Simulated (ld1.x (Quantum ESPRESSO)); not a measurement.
# Ytterbium: generating and testing a PAW potential

Aim: build the potential from the settings below, then test how well it stands in for the atom: other configurations, scattering, ghost states and the plane-wave cutoff that it needs.

Method: ld1.x (Quantum ESPRESSO) 7.5, PBE, scalar-relativistic.

## Step 1: Settings

The settings as typed:

| Item | Value |
| --- | --- |
| element | ytterbium (Yb, Z = 70) |
| type | PAW |
| frozen core | [Kr] 4d10 |
| valence charge | 24 |
| reference configuration | 4f14 5s2 5p6 5d0 6s2 6p0 |
| partial waves | 5s (bound): rcut 1.60, rcutus 2.10 bohr; 6s (bound): rcut 1.60, rcutus 2.10 bohr; 5p (bound): rcut 2.05, rcutus 2.60 bohr; 6p (bound, empty): rcut 2.05, rcutus 2.60 bohr; 5d (bound, empty): rcut 2.25, rcutus 3.10 bohr; 5d channel at 0.75 Ry: rcut 2.25, rcutus 3.10 bohr; 4f (bound): rcut 0.90, rcutus 1.00 bohr; 4f channel at 0.15 Ry: rcut 0.90, rcutus 1.00 bohr |
| local potential | all-electron potential smoothed inside 3.05 bohr (lloc = -1) |
| core correction | not asked for |
| augmentation charge | BESSEL, radius 0.95 bohr |

The nodes and maxima of the atom's own shells, from an earlier all-electron run, set the scale for the radii.

All-electron outer shells of the reference configuration (PBE, scalar-relativistic, ld1.x):

```tsv
shell	level (eV)	outermost node (bohr)	outermost maximum (bohr)
4p	-338.25	0.26	0.48
4d	-177.93	0.24	0.49
5s	-54.92	0.58	1.07
5p	-27.42	0.62	1.24
6s	-3.92	1.47	3.28
4f	-3.01	–	0.49
6p	-1.11	1.81	4.66
5d	-0.67	0.70	2.12
```

## Step 2: The generation run

Contents of Yb.in:

```
 &input
   title='Yb', zed=70., rel=1, dft='PBE', iswitch=3,
   config='[Xe] 4f14 5d0 6s2 6p0',
   nld=4, rlderiv=3.35, eminld=-6.0, emaxld=5.0, deld=0.02
 /
 &inputp
   pseudotype=3, lpaw=.true., tm=.true., lloc=-1, rcloc=3.05,
   nlcc=.false.,
   which_augfun='BESSEL', rmatch_augfun=0.95,
   file_pseudopw='Yb.UPF', file_wfcaegen='ae.wfc', file_wfcncgen='nc.wfc', file_beta='beta', file_chi='chi', file_wfcusgen='us.wfc'
 /
8
5S  1  0   2.00   0.00  1.60  2.10  0.0
6S  2  0   2.00   0.00  1.60  2.10  0.0
5P  2  1   6.00   0.00  2.05  2.60  0.0
6P  3  1   0.00   0.00  2.05  2.60  0.0
5D  3  2   0.00   0.00  2.25  3.10  0.0
5D  3  2   0.00   0.75  2.25  3.10  0.0
4F  4  3  14.00   0.00  0.90  1.00  0.0
4F  4  3   0.00   0.15  0.90  1.00  0.0
 &test
   configts(1)='4f14 5s2 5p6 5d0 6s2 6p0'
 /
```

Run with:

```
$ ld1.x < Yb.in > Yb.out
```

What the program wrote to Yb.out (without the banner and most projector matrices):

```text
     Program LD1 v.7.5
     --------------------------- All-electron run ----------------------------

     Yb
     scalar relativistic calculation

     atomic number is 70.00
     dft =PBE   lsd =0 sic =0 latt =0  beta=0.20 tr2=1.0E-14
     Exchange-correlation= PBE
                           (   1   4   3   4   0   0   0)
     mesh =1269 r(mesh) =  99.63413 a.u. xmin = -7.00 dx = 0.01250
     1 Ry =  13.60569312 eV, c = 137.03599908

     n l     nl                  e(Ry)          e(Ha)          e(eV)
     1 0     1S 1( 2.00)     -4501.4844     -2250.7422    -61245.8154
     2 0     2S 1( 2.00)      -762.6556      -381.3278    -10376.4579
     2 1     2P 1( 6.00)      -672.0889      -336.0445     -9144.2359
     3 0     3S 1( 2.00)      -171.9014       -85.9507     -2338.8370
     3 1     3P 1( 6.00)      -144.6057       -72.3028     -1967.4603
     4 0     4S 1( 2.00)       -33.8182       -16.9091      -460.1197
     4 1     4P 1( 6.00)       -24.8609       -12.4305      -338.2503
     3 2     3D 1(10.00)      -111.3992       -55.6996     -1515.6638
     5 0     5S 1( 2.00)        -4.0368        -2.0184       -54.9231
     5 1     5P 1( 6.00)        -2.0154        -1.0077       -27.4211
     4 2     4D 1(10.00)       -13.0777        -6.5388      -177.9311
     4 3     4F 1(14.00)        -0.2214        -0.1107        -3.0118
     5 2     5D 1( 0.00)        -0.0489        -0.0245        -0.6658
     6 0     6S 1( 2.00)        -0.2880        -0.1440        -3.9184
     6 1     6P 1( 0.00)        -0.0813        -0.0406        -1.1057

     final scf error:  2.3E-15 reached in  38 iterations

     Etot =  -28119.618122 Ry,  -14059.809061 Ha, -382586.894903 eV

     Ekin =   30648.268580 Ry,   15324.134290 Ha,  416990.937056 eV
     Encl =  -69224.606105 Ry,  -34612.303052 Ha, -941848.747218 eV
     Eh   =   11042.278697 Ry,    5521.139348 Ha,  150237.855324 eV
     Exc  =    -585.559294 Ry,    -292.779647 Ha,   -7966.940066 eV

     normalization and overlap integrals

     s(1S/1S) =  1.000000  <r> =   0.0197  <r2> =    0.0005  r(max) =   0.0123
     s(2S/2S) =  1.000000  <r> =   0.0833  <r2> =    0.0082  r(max) =   0.0708
     s(2P/2P) =  1.000000  <r> =   0.0741  <r2> =    0.0067  r(max) =   0.0572
     s(3S/3S) =  1.000000  <r> =   0.2167  <r2> =    0.0537  r(max) =   0.1997
     s(3P/3P) =  1.000000  <r> =   0.2162  <r2> =    0.0542  r(max) =   0.1972
     s(4S/4S) =  1.000000  <r> =   0.4879  <r2> =    0.2688  r(max) =   0.4557
     s(4P/4P) =  1.000000  <r> =   0.5182  <r2> =    0.3057  r(max) =   0.4790
     s(3D/3D) =  1.000000  <r> =   0.1961  <r2> =    0.0451  r(max) =   0.1595
     s(5S/5S) =  1.000000  <r> =   1.2082  <r2> =    1.6466  r(max) =   1.0661
     s(5P/5P) =  1.000000  <r> =   1.4508  <r2> =    2.4071  r(max) =   1.2386
     s(4D/4D) =  1.000000  <r> =   0.5600  <r2> =    0.3644  r(max) =   0.4912
     s(4F/4F) =  1.000001  <r> =   0.7913  <r2> =    0.8865  r(max) =   0.4851
     s(5D/5D) =  1.000000  <r> =   3.9147  <r2> =   20.6167  r(max) =   2.1202
     s(6S/6S) =  1.000000  <r> =   3.9257  <r2> =   17.6385  r(max) =   3.2838
     s(6P/6P) =  1.000000  <r> =   5.8547  <r2> =   39.8916  r(max) =   4.6600

     ------------------------ End of All-electron run ------------------------

     --------------------- Generating PAW atomic setup --------------------

      Generating local potential from pseudized AE potential:
      Matching radius rcloc =   3.0500

      Local pseudo, rcloc= 3.085 Estimated cut-off energy=     2.51 Ry

      Computing core charge for PAW:

       r > 0.60 : true rho core
       r < 0.60 : rho core = a sin(br)/r    a=  92.35  b=   4.15

      Integrated core pseudo-charge :  19.96
      Wfc-us  5S rcutus= 2.120  Estimated cut-off energy=    12.49 Ry
      Wfc-us  6S rcutus= 2.120  Estimated cut-off energy=    25.39 Ry
      Wfc-us  5P rcutus= 2.590  Estimated cut-off energy=    12.92 Ry
      Wfc-us  6P rcutus= 2.590  Estimated cut-off energy=    24.23 Ry
      Wfc-us  5D rcutus= 3.085  Estimated cut-off energy=    11.81 Ry
      Wfc-us  5D rcutus= 3.085  Estimated cut-off energy=    19.48 Ry
      Wfc-us  4F rcutus= 1.002  Estimated cut-off energy=   157.24 Ry
      Wfc-us  4F rcutus= 1.002  Estimated cut-off energy=   160.00 Ry

     Required augmentation: BESSEL   radius:    0.950000
     Suggested rho cutoff for augmentation: 170.35 Ry

     Estimated PAW energy =-1011.418101 Ryd

     The PAW screened D coefficients
    -2.59240    -0.25025     0.00000     0.00000     0.00000     0.00000
     0.00000     0.00000
    -0.25025    -0.39749     0.00000     0.00000     0.00000     0.00000
     0.00000     0.00000
     0.00000     0.00000    -2.04150    -0.37491     0.00000     0.00000
     0.00000     0.00000
     0.00000     0.00000    -0.37491    -0.50914     0.00000     0.00000
     0.00000     0.00000
     0.00000     0.00000     0.00000     0.00000    -0.20129    -0.18625
     0.00000     0.00000
     0.00000     0.00000     0.00000     0.00000    -0.18625    -0.26263
     0.00000     0.00000
     0.00000     0.00000     0.00000     0.00000     0.00000     0.00000
   -11.50610    -6.32119
     0.00000     0.00000     0.00000     0.00000     0.00000     0.00000
    -6.32119    -3.52571

     The PAW descreened D coefficients (US)
    -3.50622    -3.35602     0.00000     0.00000     0.00000     0.00000
     0.00000     0.00000
    -3.35602    -2.25814     0.00000     0.00000     0.00000     0.00000
     0.00000     0.00000
     0.00000     0.00000     6.18866    -3.37658     0.00000     0.00000
     0.00000     0.00000
     0.00000     0.00000    -3.37658    -3.29113     0.00000     0.00000
     0.00000     0.00000
     0.00000     0.00000     0.00000     0.00000     2.43140     1.59822
     0.00000     0.00000
     0.00000     0.00000     0.00000     0.00000     1.59822     0.69021
     0.00000     0.00000
     0.00000     0.00000     0.00000     0.00000     0.00000     0.00000
    -8.08113    -4.35846
     0.00000     0.00000     0.00000     0.00000     0.00000     0.00000
    -4.35846    -2.39824

     ------------------- End of pseudopotential generation -------------------

     [... the all-electron block is printed once more ...]


     Computing logarithmic derivative in   3.34603
     Computing logarithmic derivative in   3.34603
     Computing the partial wave expansion
     R is outside the sphere for l=    0 j= 0.00
     R is outside the sphere for l=    0 j= 0.00
     R is outside the sphere for l=    1 j= 0.00
     R is outside the sphere for l=    1 j= 0.00
     R is outside the sphere for l=    2 j= 0.00
     R is outside the sphere for l=    2 j= 0.00
     R is outside the sphere for l=    3 j= 0.00
     R is outside the sphere for l=    3 j= 0.00

     ---------------------- Testing the pseudopotential ----------------------

     Yb
     scalar relativistic calculation

     atomic number is 70.00   valence charge is 24.00
     dft = SLA  PW   PBX  PBC   lsd =0 sic =0 latt =0  beta=0.20 tr2=1.0E-14
     mesh =1269 r(mesh) =  99.63413 xmin = -7.00 dx = 0.01250

     n l     nl             e AE (Ry)        e PS (Ry)    De AE-PS (Ry)
     4 3     4F   1(14.00)       -0.22136       -0.22164        0.00027
     1 0     5S   1( 2.00)       -4.03678       -4.03702        0.00024
     2 1     5P   1( 6.00)       -2.01541       -2.01558        0.00016
     3 2     5D   1( 0.00)       -0.04894       -0.04904        0.00010
     2 0     6S   1( 2.00)       -0.28800       -0.28811        0.00011
     3 1     6P   1( 0.00)       -0.08127       -0.08136        0.00009

     eps = 2.6E-15  iter = 20

     Etot =  -28119.618122 Ry,  -14059.809061 Ha, -382586.894903 eV
     Etotps = -1011.418097 Ry,    -505.709049 Ha,  -13761.044247 eV

     Ekin =     892.298971 Ry,     446.149486 Ha,   12140.345976 eV
     Encl =   -1797.786059 Ry,    -898.893030 Ha,  -24460.125424 eV
     Ehrt =     479.627781 Ry,     239.813891 Ha,    6525.668406 eV
     Ecxc =    -585.558790 Ry,    -292.779395 Ha,   -7966.933205 eV

     ---------------------- End of pseudopotential test ----------------------
```

It took 2.1 s on 1 thread of Neoverse-V2, shared host. (Generation and the later configuration tests together.)

All-electron and pseudo partial waves u(r) = r·R(r), from the program's wave files:

```tsv
r (bohr)	6p AE	6p PS	4f AE	4f PS
0.155	0.0637	0.0256	0.3327	0.0116
0.310	-0.0594	0.0968	0.9426	0.1441
0.465	-0.0835	0.1973	1.1476	0.4734
0.620	0.0045	0.3049	1.0832	0.8075
0.775	0.0963	0.3960	0.9361	0.8988
0.930	0.1521	0.4518	0.7848	0.7851
1.085	0.1698	0.4613	0.6523	0.6523
1.240	0.1582	0.4240	0.5421	0.5421
1.395	0.1270	0.3485	0.4521	0.4521
1.550	0.0843	0.2496	0.3788	0.3788
1.705	0.0357	0.1437	0.3193	0.3193
1.860	-0.0148	0.0447	0.2708	0.2708
2.015	-0.0648	-0.0389	0.2310	0.2310
2.170	-0.1128	-0.1049	0.1982	0.1982
2.325	-0.1579	-0.1567	0.1711	0.1711
2.480	-0.1996	-0.1995	0.1485	0.1485
2.635	-0.2377	-0.2377	0.1295	0.1295
2.790	-0.2723	-0.2723	0.1136	0.1136
2.945	-0.3035	-0.3035	0.1001	0.1001
3.100	-0.3312	-0.3312	0.0886	0.0886
3.255	-0.3556	-0.3556	0.0787	0.0787
3.410	-0.3769	-0.3769	0.0702	0.0702
3.565	-0.3950	-0.3950	0.0628	0.0628
3.720	-0.4102	-0.4102	0.0563	0.0563
3.875	-0.4225	-0.4225	0.0506	0.0506
4.030	-0.4322	-0.4322	0.0456	0.0456
```

## Step 3: Configuration tests

Contents of Yb.test.in:

```
 &input
   title='Yb', zed=70., rel=1, dft='PBE', iswitch=2,
   config='[Xe] 4f14 5d0 6s2 6p0'
 /
 &test
   file_pseudo='Yb.UPF', nconf=8,
   configts(1)='4f14 5s2 5p6 5d0 6s2 6p0',
   configts(2)='4f14 5s2 5p6 5d0 6s1 6p0',
   configts(3)='4f14 5s2 5p6 5d0 6s0 6p0',
   configts(4)='4f13 5s2 5p6 5d0 6s0 6p0',
   configts(5)='4f14 5s2 5p6 5d0 6s1.5 6p0',
   configts(6)='4f14 5s2 5p6 5d0 6s0 6p2',
   configts(7)='4f14 5s2 5p6 5d0.5 6s1.5 6p0',
   configts(8)='4f12 5s2 5p6 5d0 6s0 6p0'
 /
```

Run with:

```
$ ld1.x < Yb.test.in > Yb.test.out
```

Yb.test.out, the pseudopotential blocks, each with the warnings that came before it:

```text
     ---------------------- Testing the pseudopotential ----------------------

     Yb
     scalar relativistic calculation

     atomic number is 70.00   valence charge is 24.00
     dft =SLA  PW   PBX  PBC   lsd =0 sic =0 latt =0  beta=0.20 tr2=1.0E-14
     mesh =1269 r(mesh) =  99.63413 xmin = -7.00 dx = 0.01250

     n l     nl             e AE (Ry)        e PS (Ry)    De AE-PS (Ry)
     4 3     4F   1(14.00)       -0.22136       -0.22164        0.00027
     1 0     5S   1( 2.00)       -4.03678       -4.03702        0.00024
     2 1     5P   1( 6.00)       -2.01541       -2.01558        0.00016
     3 2     5D   1( 0.00)       -0.04894       -0.04904        0.00010
     2 0     6S   1( 2.00)       -0.28800       -0.28811        0.00011
     3 1     6P   1( 0.00)       -0.08127       -0.08136        0.00009

     eps = 3.3E-15  iter = 20

     Etot =  -28119.618122 Ry,  -14059.809061 Ha, -382586.894904 eV
     Etotps = -1011.418100 Ry,    -505.709050 Ha,  -13761.044281 eV

     Ekin =     892.298968 Ry,     446.149484 Ha,   12140.345933 eV
     Encl =   -1797.786059 Ry,    -898.893029 Ha,  -24460.125417 eV
     Ehrt =     479.627781 Ry,     239.813891 Ha,    6525.668407 eV
     Ecxc =    -585.558790 Ry,    -292.779395 Ha,   -7966.933205 eV

     ---------------------- End of pseudopotential test ----------------------

     ---------------------- Testing the pseudopotential ----------------------

     Yb
     scalar relativistic calculation

     atomic number is 70.00   valence charge is 24.00
     dft =SLA  PW   PBX  PBC   lsd =0 sic =0 latt =0  beta=0.20 tr2=1.0E-14
     mesh =1269 r(mesh) =  99.63413 xmin = -7.00 dx = 0.01250

     n l     nl             e AE (Ry)        e PS (Ry)    De AE-PS (Ry)
     4 3     4F   1(14.00)       -0.71593       -0.71909        0.00316
     1 0     5S   1( 2.00)       -4.53711       -4.53948        0.00236
     2 1     5P   1( 6.00)       -2.51482       -2.51879        0.00398
     3 2     5D   1( 0.00)       -0.47471       -0.47617        0.00146
     2 0     6S   1( 1.00)       -0.68165       -0.68131       -0.00035
     3 1     6P   1( 0.00)       -0.40642       -0.40516       -0.00127

     eps = 2.7E-15  iter = 19

     Etot =  -28119.138079 Ry,  -14059.569039 Ha, -382580.363581 eV
     Etotps = -1010.937920 Ry,    -505.468960 Ha,  -13754.511107 eV
     dEtot_ae =       0.480043 Ry
     dEtot_ps =       0.480179 Ry,   Delta E=      -0.000136 Ry

     Ekin =     892.018053 Ry,     446.009027 Ha,   12136.523892 eV
     Encl =   -1785.640715 Ry,    -892.820358 Ha,  -24294.879599 eV
     Ehrt =     467.955014 Ry,     233.977507 Ha,    6366.852317 eV
     Ecxc =    -585.270272 Ry,    -292.635136 Ha,   -7963.007716 eV

     ---------------------- End of pseudopotential test ----------------------

     Warning: n=4, l=3 expected 0 nodes, found 1
     ---------------------- Testing the pseudopotential ----------------------

     Yb
     scalar relativistic calculation

     atomic number is 70.00   valence charge is 24.00
     dft =SLA  PW   PBX  PBC   lsd =0 sic =0 latt =0  beta=0.20 tr2=1.0E-14
     mesh =1269 r(mesh) =  99.63413 xmin = -7.00 dx = 0.01250

     n l     nl             e AE (Ry)        e PS (Ry)    De AE-PS (Ry)
     4 3     4F   1(14.00)       -1.29606       -1.30093        0.00487
     1 0     5S   1( 2.00)       -5.12455       -5.12852        0.00397
     2 1     5P   1( 6.00)       -3.09810       -3.10462        0.00651  !
     3 2     5D   1( 0.00)       -0.98342       -0.98604        0.00263
     2 0     6S   1( 0.00)       -1.12126       -1.12011       -0.00116
     3 1     6P   1( 0.00)       -0.76823       -0.76385       -0.00438

     eps = 3.9E-15  iter = 19

     Etot =  -28118.238053 Ry,  -14059.119027 Ha, -382568.118113 eV
     Etotps = -1010.038202 Ry,    -505.019101 Ha,  -13742.269821 eV
     dEtot_ae =       1.380069 Ry
     dEtot_ps =       1.379897 Ry,   Delta E=       0.000171 Ry

     Ekin =     891.396557 Ry,     445.698278 Ha,   12128.067999 eV
     Encl =   -1771.268977 Ry,    -885.634488 Ha,  -24099.342138 eV
     Ehrt =     454.804821 Ry,     227.402411 Ha,    6187.934832 eV
     Ecxc =    -584.970603 Ry,    -292.485302 Ha,   -7958.930515 eV

     ---------------------- End of pseudopotential test ----------------------
```

5 tests gave no usable energy difference (4f13 5s2 5p6 5d0 6s0 6p0; 4f14 5s2 5p6 5d0 6s1.5 6p0; 4f14 5s2 5p6 5d0 6s0 6p2; 4f14 5s2 5p6 5d0.5 6s1.5 6p0; others); the test run stopped with "negative rho".

Energies count from the reference configuration 4f14 5s2 5p6 5d0 6s2 6p0; the error is all-electron less pseudo. A star marks tests that logged a warning.

```tsv
valence configuration	charge	ΔE all-electron (eV)	error AE − PS (meV)
4f14 5s2 5p6 5d0 6s1 6p0	+1	6.531	-1.9
4f14 5s2 5p6 5d0 6s0 6p0 *	+2	18.777	+2.3
```

## Step 4: Logarithmic derivatives

Taken from the files of the generation run. The phase is arctan(r·u′/u) with u = r·R, unwrapped, with energies in Ry. A pole is an energy at which the radial function vanishes at the test radius. The pseudo phase is shifted by a multiple of π to meet the all-electron one at the reference energy. Levels narrower than the energy grid can be missing from the poles. The last column is the largest difference on the grid between −1 and +1 Ry.

| channel | radius (bohr) | reference (Ry) | poles AE | poles PS | window around the reference with phases within 0.05 rad (Ry) | largest difference near zero (rad) |
| --- | --- | --- | --- | --- | --- | --- |
| s | 3.35 | -0.29 | -4.02, 1.11 | -4.02, 1.11 | -4.0 to 3.5 | 0.001 |
| p | 3.35 | -0.08 | -1.98, 2.19 | -1.98, 2.15 | below 3.6 | 0.004 |
| d | 3.35 | -0.05 | 0.45, 4.18 | 0.45, 4.21 | the whole range | 0.001 |
| f | 3.35 | -0.22 | -0.21, 2.79 | -0.21, 2.85 | below 3.8 | 0.001 |

Phases (rad) along the scan:

```tsv
E (Ry)	p AE	p PS	f AE	f PS
-6.00	1.444	1.444	1.454	1.454
-5.48	1.437	1.437	1.450	1.450
-4.96	1.430	1.430	1.444	1.444
-4.44	1.421	1.421	1.438	1.438
-3.92	1.409	1.409	1.430	1.430
-3.40	1.394	1.394	1.422	1.422
-2.88	1.372	1.372	1.411	1.411
-2.36	1.322	1.322	1.398	1.398
-1.84	-1.728	-1.728	1.381	1.381
-1.32	-1.823	-1.823	1.358	1.358
-0.80	-1.909	-1.909	1.323	1.323
-0.28	-2.091	-2.091	1.194	1.193
0.24	-2.799	-2.800	-1.939	-1.939
0.76	-4.173	-4.176	-2.177	-2.176
1.28	-4.530	-4.533	-3.224	-3.213
1.80	-4.656	-4.660	-4.350	-4.340
2.32	-4.729	-4.735	-4.608	-4.599
2.84	-4.787	-4.800	-4.722	-4.710
3.36	-4.853	-4.881	-4.812	-4.789
3.88	-4.956	-5.048	-4.934	-4.877
4.40	-5.229	-5.888	-5.302	-5.037
4.92	-6.608	-7.420	-7.113	-5.678
```

## Step 5: Plane-wave convergence, by spherical Bessel functions

A separate test, outside the generator: the pseudo-atom's Hamiltonian at the reference potential is diagonalised in spherical Bessel functions j_l(qr) that vanish at 20 bohr, with q² up to the cutoff.

All-electron valence levels (Ry): 5s -4.0368, 6s -0.2880, 5p -2.0154, 6p -0.0813, 5d -0.0489, 4f -0.2214. The lowest levels of each channel (Ry) by cutoff; the last column sums, over occupied levels, occupation times the distance from the level at 400 Ry. A positive value at high cutoff is not a bound level.

```tsv
cutoff (Ry)	s #1	s #2	p #1	p #2	d #1	f #1	Σ f·Δε (mRy)
8	-4.0132	-0.2461	-2.0021	-0.0600	-0.0474	0.0978	4679.6
25	-4.0367	-0.2880	-2.0154	-0.0811	-0.0490	0.0978	4468.9
50	-4.0368	-0.2882	-2.0154	-0.0813	-0.0490	0.0978	4468.1
100	-4.0368	-0.2882	-2.0154	-0.0813	-0.0490	-0.1284	1301.6
180	-4.0368	-0.2882	-2.0154	-0.0813	-0.0490	-0.2194	27.6
230	-4.0368	-0.2882	-2.0154	-0.0813	-0.0490	-0.2211	3.8
400	-4.0368	-0.2882	-2.0154	-0.0813	-0.0490	-0.2214	0.0
```

The sum stays within 10 mRy from 230 Ry and within 1 mRy only somewhere over 300 Ry. The sum leaves out empty levels, which can need more. Ghost test: no level below the all-electron spectrum of its channel (s, p, d, f tested).

## Step 6: Outcome

| quantity | value |
| --- | --- |
| cutoffs for 10 and 1 mRy, occupied levels | 230 Ry and over 300 Ry |
| bound ghosts | none found |
| largest test error (AE − PS) | +2.3 meV, for 4f14 5s2 5p6 5d0 6s0 6p0 (this test logged a warning) (5 tests unsolved) |
| largest phase difference near zero energy, channels read | 0.004 rad |
| lowest eigenvalue of the overlap (Bessel basis) | 0.083 (p) |

The worst unpolarised test, 4f14 5s2 5p6 5d0 6s0 6p0, is off by 2.3 meV on 18.8 eV; by total energies transferability rates as very good where solved. The test run broke off, so later configurations gave nothing; the verdict rests on few tests. It counts as very hard, with 230 Ry needed at the looser tolerance. The tighter tolerance needs over 300 Ry, and converged work needs a cutoff nearer that. The slowest occupied level is 4f: taken alone it needs 200 Ry to come within 1 mRy, against 21 Ry for 6s. The Bessel-basis test finds no level below the valence levels. Near zero energy the phases of the channels with partial waves agree within 0.004 rad. All of this concerns the isolated atom, not yet a solid.
